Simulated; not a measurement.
What does this script print? It uses the DFT code, driven from Python.

`bde_c4h6se.py`
```python
# -*- coding: utf-8 -*-
import dft as az

BASIS_SET = "def2-SVPD"
XC = "cam_b3lyp"


def total_energy(molecule, charge=0, unpaired=0):
    calc = (
        molecule.calculation()
        .basis(gaussian=BASIS_SET)
        .functional(XC)
    )
    if charge:
        calc = calc.charge(charge)
    if unpaired:
        calc = calc.spin("collinear", total=unpaired)
    report = calc.run(threads=1, pin="off").report
    if report["published_state_doubts"]:
        print("  doubts:", report["published_state_doubts"])
    return report["free_energy_ev"]

GEOMETRY = """
C    -1.05790   -1.50470    0.28270
C     0.18240   -0.71750    0.36150
C     0.25940    0.51790   -0.14620
C     1.16160    1.74430   -0.40540
Se   -0.52530    2.12730   -1.10550
H    -1.90430   -0.88590    0.80390
H    -1.36840   -1.58600   -0.78980
H    -0.95600   -2.44410    0.72980
H     1.05100   -1.15950    0.87680
H     1.35010    2.28700    0.54810
H     1.87280    1.56430   -1.13530
"""

def without(molecule, index):
    rest = az.Crystal.molecule()
    for i, site in enumerate(molecule.cartesian_sites):
        if i != index:
            rest = rest.atom(site.symbol, site.position_ang)
    return rest

mol = az.Crystal.molecule()
for line in GEOMETRY.strip().splitlines():
    symbol, *xyz = line.split()
    mol = mol.atom(symbol, [float(v) for v in xyz])

whole = total_energy(mol, 0)
hydrogen = total_energy(az.Crystal.molecule().atom("H", (0, 0, 0)), 0, 1)
print(f"E(molecule) = {whole:.5f} eV, E(H) = {hydrogen:.5f} eV")
for index in [7, 8, 10]:
    radical = total_energy(without(mol, index), 0, 1)
    print(f"H{index}: homolysis {(radical + hydrogen - whole):.3f} eV")
```

Running `python bde_c4h6se.py` prints:
```text
E(molecule) = -69583.02990 eV, E(H) = -13.54842 eV
H7: homolysis 5.065 eV
H8: homolysis 4.858 eV
H10: homolysis 4.565 eV
```

Reading the output:
- Total energies depend on the basis set; only differences at equal settings carry meaning.
- The geometry is a force-field or estimated start, not a minimum of this method, and the basis set is short of its limit. All parts are taken at fixed geometry, without zero-point energy.
- The spin-orbit lowering of heavy atoms is left out.
- The whole script took 2.5 min on 1 thread of Arm Neoverse N1 (shared host), peak memory 0.77 GiB.
